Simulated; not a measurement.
**La (diamond type): how the settings move a single-point run**

How sensitive is a single-point run of La (diamond type) to its settings? A reference run comes first, then two runs with altered input.

Program: an electronic-structure code. Level of theory: reference: DFT, LDA, all-electron LAPW, scalar-relativistic. These are calculated values, not measurements.

2 further runs of the same task are left out: 1 for a known fault of the program, 1 that didn't finish. Runs told in other sessions of the task aren't counted.

**1. The starting structure**

Symmetry: Fd-3m, No. 227, cubic system. The conventional cell has a = 6.334 Å, b = 6.334 Å, c = 6.334 Å, α = 90.00°, β = 90.00°, γ = 90.00°. La (site symmetry -43m) has 4 La at 2.74 Å in its first shell of neighbours.

As a file:

```cif
data_structure
_symmetry_space_group_name_H-M 'Fd-3m:1'
_symmetry_Int_Tables_number 227
_cell_length_a 6.3343
_cell_length_b 6.3343
_cell_length_c 6.3343
_cell_angle_alpha 90.000
_cell_angle_beta 90.000
_cell_angle_gamma 90.000
_cell_volume 254.15
loop_
_atom_site_label
_atom_site_type_symbol
_atom_site_symmetry_multiplicity
_atom_site_Wyckoff_symbol
_atom_site_fract_x
_atom_site_fract_y
_atom_site_fract_z
_atom_site_occupancy
La1 La 8 b 0.00000 0.50000 0.00000 1
```

**2. The reference run**

input.yaml reads:

```yaml
crystal:
  lattice:
    - [0.0, 3.1671267467, 3.1671267467]
    - [3.1671267467, 0.0, 3.1671267467]
    - [3.1671267467, 3.1671267467, 0.0]
  atoms:
    - { symbol: La, position: [-0.125, -0.125, -0.125] }
    - { symbol: La, position: [0.125, 0.125, 0.125] }
kpoints:
  mp_grid: { grid: [11, 11, 11] }
  band_path:
    path:
      - [0.0, 0.0, 0.0]
      - [0.5, 0.0, 0.5]
      - [0.625, 0.25, 0.625]
      - [0.375, 0.375, 0.75]
      - [0.0, 0.0, 0.0]
      - [0.5, 0.5, 0.5]
      - [0.5, 0.25, 0.75]
      - [0.5, 0.0, 0.5]
    npoints: 8
scf:
  occupations: { method: fermi_dirac, width: 0.05 }
hamiltonian:
  xc: lda
  pseudopotentials: { kind: all_electron, lapw: { basis_error: 0.001 } }
output:
  forces: true
  stress: true
  eigenvalues: true
  populations: true
  dos: { projected: true, de: 0.2, e_range: [-14, 8] }
```

The run is started by

```
$ dft run input.yaml --threads 1 --pin off --max-ram 2048MiB --backend cpu --events-out ev --progress --plain --runs-dir out
```

The main lines of its log:

```text
[...]
Basis set: ecut = 228.38313418123442 eV, 531 PW (Γ), exchange–correlation at level 2
[...]
k-points: 56 of 1331
[...]
SCF iter   1: F=—  HF=-461867.678215 eV  |F-HF|=—  |Δ(HF+E_count)|=         —  Δρ=3.49e-2  dr2=1.73e0  ethr=2.99e-3  ⟨swp⟩=2.0  Hψ=13384  notcnv=0
preconditioner: auto → Kerker (q_TF=auto, 2.687 Å⁻¹)  [metal: Δε(μ)=0.054 eV  Ē_g=12.515 eV  σ=0.050 eV  W_gap=0.26  n_scr=14 (ndim 8)  ℏωp=19.8 eV  f_vac=0.000  D(μ)=1.33/eV (n_scr^D=8)]
SCF iter   2: F=—  HF=-461867.292578 eV  |F-HF|=—  |Δ(HF+E_count)|=   3.86e-1  Δρ=2.22e-2  dr2=7.74e-1  ethr=2.99e-3  ⟨swp⟩=3.0  Hψ=6680  notcnv=0
[...]
SCF iter   8: F=—  HF=-461867.020976 eV  |F-HF|=—  |Δ(HF+E_count)|=   6.40e-6  Δρ=2.53e-5  dr2=3.37e-7  ethr=7.33e-9  ⟨swp⟩=3.1  Hψ=6451  notcnv=0
SCF iter   9: F=-461867.020976 eV  HF=-461867.020976 eV  |F-HF|=4.07e-10  |Δ(HF+E_count)|=   1.85e-7  Δρ=7.40e-6  dr2=4.05e-8  ethr=5.81e-10  ⟨swp⟩=3.0  Hψ=6450  notcnv=0
[...]
SCF converged after 9 iterations
Free energy (F): -461867.020976 eV
[...]
E sigma→0 (E₀):  -461867.016568 eV
[...]
Fermi energy:    15.836393 eV
[...]
  P = ⅓ Tr σ = 6.3033 GPa (63.033 kbar)
[...]
```

Wall time 32 s (1 thread of Arm Neoverse V2, shared host); peak memory 0.37 GiB.

**3. Variant: lower_state_search standard**

input.yaml: that of step 2 with these lines changed.

```diff
@@ -23,2 +23,3 @@
   occupations: { method: fermi_dirac, width: 0.05 }
+  lower_state_search: standard
 hamiltonian:
@@ -31,2 +32 @@
   populations: true
-  dos: { projected: true, de: 0.2, e_range: [-14, 8] }
```

The run is started by

```
$ dft run input.yaml --threads 1 --pin off --max-ram 2048MiB --backend cpu --events-out ev --progress --plain --runs-dir out
```

The program printed (excerpt; [...] marks lines left out):

```text
La: projections on atomic orbitals take those of the free atom 1s2 2s2 2p6 3s2 3p6 3d10 4s2 4p6 4d10 4f0 5s2 5p6 5d1 6s2, of charge +0.00 (hamiltonian.pseudopotentials.projection_atoms)
LAPW: plane waves up to 7.742 Å⁻¹, error target 1.0e-3 eV per atom; small_component_spin mean_spin; La in spheres of 1.371 Å, 29 of its electrons in bands, Dirac shells []
[...]
Pseudopotentials: kind: all_electron
Pseudopotential: La, LAPW, valence charge 29, Koelling and Harmon's equation, gaussian nucleus
Functional definition: SPW92
[...]
Crystal: 2 atoms, lattice volume = 63.537 Å³
Basis set: ecut = 228.38313418123442 eV, 531 PW (Γ), exchange–correlation at level 2
Bands: 35, of which v1, the nominal top of the filled ones, is band 29 counted from 1 (28 counted from 0)
Symmetry: 48 space group operations
Space group: Fd-3m (ITA 227), of the structure as read, at distance tolerance 4.0e-5 Å
k-points: 56 of 1331
[...]
SCF iter   1: F=—  HF=-461867.678215 eV  |F-HF|=—  |Δ(HF+E_count)|=         —  Δρ=3.49e-2  dr2=1.73e0  ethr=2.99e-3  ⟨swp⟩=2.0  Hψ=13384  notcnv=0
[...]
the basis was enlarged: its passes take 618.5 KiB over the memory plan, 1 of 1 planned eigensolver slots
[...]
SCF iter   9: F=-461867.020976 eV  HF=-461867.020976 eV  |F-HF|=4.07e-10  |Δ(HF+E_count)|=   1.85e-7  Δρ=7.40e-6  dr2=4.05e-8  ethr=5.81e-10  ⟨swp⟩=3.0  Hψ=6450  notcnv=0
[...]
NSCF: frozen V_eff on 57 k-points
SCF converged after 9 iterations
Free energy (F): -461867.020976 eV
[...]
E sigma→0 (E₀):  -461867.016568 eV
Entropy (-TS):   -0.008816 eV (-4.408 meV/atom)
Fermi energy:    15.836393 eV
[...]
--- Forces (eV/Å), atoms counted from 1 ---
  atom   1  La    -0.00000000    -0.00000000    -0.00000000
  atom   2  La     0.00000000     0.00000000     0.00000000
[...]
--- Stress (GPa, compression-positive) ---
        6.303329       0.000000       0.000000
        0.000000       6.303329       0.000000
        0.000000       0.000000       6.303329
  P = ⅓ Tr σ = 6.3033 GPa (63.033 kbar)
--- Band table (eV; the first three rows and the last of 56) ---
[...]
--- Löwdin populations: 2 sites ---
  site symbol       q [e]
     0     La     56.9835
     1     La     56.9835
  spilling = 0.000289 (of n_electrons = 114.000000)
```

Run time: 31 s. Hardware: 1 thread of Arm Neoverse V2, shared host; peak memory 0.37 GiB.

The changed input (search for lower states) leaves the energy the same to the digits printed.

**4. Changed: occupations.method tetrahedron_uncorrected, width left out**

input.yaml: that of step 2 with these lines changed.

```diff
@@ -22,3 +22,3 @@
 scf:
-  occupations: { method: fermi_dirac, width: 0.05 }
+  occupations: { method: tetrahedron_uncorrected }
 hamiltonian:
@@ -31,2 +31 @@
   populations: true
-  dos: { projected: true, de: 0.2, e_range: [-14, 8] }
```

The run is started by

```
$ dft run input.yaml --threads 1 --pin off --max-ram 2048MiB --backend cpu --events-out ev --progress --plain --runs-dir out
```

The program printed (excerpt; [...] marks lines left out):

```text
La: projections on atomic orbitals take those of the free atom 1s2 2s2 2p6 3s2 3p6 3d10 4s2 4p6 4d10 4f0 5s2 5p6 5d1 6s2, of charge +0.00 (hamiltonian.pseudopotentials.projection_atoms)
LAPW: plane waves up to 7.742 Å⁻¹, error target 1.0e-3 eV per atom; small_component_spin mean_spin; La in spheres of 1.371 Å, 29 of its electrons in bands, Dirac shells []
[...]
[... 3 set-up lines as earlier in the session ...]
[...]
davidson cushion auto → on  (no smearing: the cushion is to keep the highest requested band from converging to the state above it; pin scf.eigensolver.cushion to override)
Crystal: 2 atoms, lattice volume = 63.537 Å³
Basis set: ecut = 228.38313418123442 eV, 531 PW (Γ), exchange–correlation at level 2
[...]
SCF iter   9: F=-461867.014492 eV  HF=-461867.014492 eV  |F-HF|=2.33e-10  |Δ(HF+E_count)|=   2.02e-7  Δρ=7.09e-6  dr2=3.69e-8  ethr=5.64e-10  ⟨swp⟩=3.3  Hψ=7064  notcnv=0
[...]
NSCF: frozen V_eff on 57 k-points
SCF converged after 9 iterations
Free energy (F): -461867.014492 eV
[...]
E sigma→0 (E₀):  -461867.014492 eV
Entropy (-TS):   -0.000037 eV (-0.019 meV/atom)
Fermi energy:    15.835789 eV
[...]
--- Forces (eV/Å), atoms counted from 1 ---
  atom   1  La     0.00000000     0.00000000     0.00000000
  atom   2  La    -0.00000000     0.00000000    -0.00000000
[...]
--- Stress (GPa, compression-positive) ---
        6.268957       0.000000       0.000000
        0.000000       6.268957       0.000000
        0.000000       0.000000       6.268957
  P = ⅓ Tr σ = 6.2690 GPa (62.690 kbar)
--- Band table (eV; the first three rows and the last of 56) ---
[...]
--- Löwdin populations: 2 sites ---
  site symbol       q [e]
     0     La     56.9837
     1     La     56.9837
  spilling = 0.000286 (of n_electrons = 114.000000)
```

Wall time 30 s (1 thread of Arm Neoverse V2, shared host); peak memory 0.37 GiB.

Changing the smearing moves the energy by +1.0 meV/atom (σ→0 values).

**5. All runs together**

| run | ending | energy change | pressure (GPa) | gap (eV) | force (eV/Å) | cycles | time |
| --- | --- | --- | --- | --- | --- | --- | --- |
| reference | converged | 0 | 6.3 | 0.00 | 0.00 | 9 | 32 s |
| 1: lower_state_search standard | converged | 0.0 meV/atom | 6.3 | 0.00 | 0.00 | 9 | 31 s |
| 2: occupations.method tetrahedron_uncorrected, width left out | converged | +1.0 meV/atom (σ→0) | 6.3 | 0.00 | 0.00 | 9 | 30 s |

Times don't compare one to one where runs were asked for different outputs or read a saved state (see the inputs); cycles may leave out searches for a lower state.

Residual by cycle in the longest SCF loop of each run; runs are numbered as in the table. The quantity is the density residual dr2, in eV.

| cycle | reference | run 1 | run 2 |
| --- | --- | --- | --- |
| 1 | 1.73 | 1.73 | 1.72 |
| 2 | 0.774 | 0.774 | 0.773 |
| 3 | 0.248 | 0.248 | 0.245 |
| 4 | 0.00931 | 0.00931 | 0.00957 |
| 5 | 0.0011 | 0.0011 | 0.00107 |
| 6 | 1.3e-4 | 1.3e-4 | 1.4e-4 |
| 7 | 4.2e-6 | 4.2e-6 | 4.4e-6 |
| 8 | 3.4e-7 | 3.4e-7 | 3.3e-7 |
| 9 | 4.0e-8 | 4.0e-8 | 3.7e-8 |

**Reading.** The table holds what each change does; none stands out.
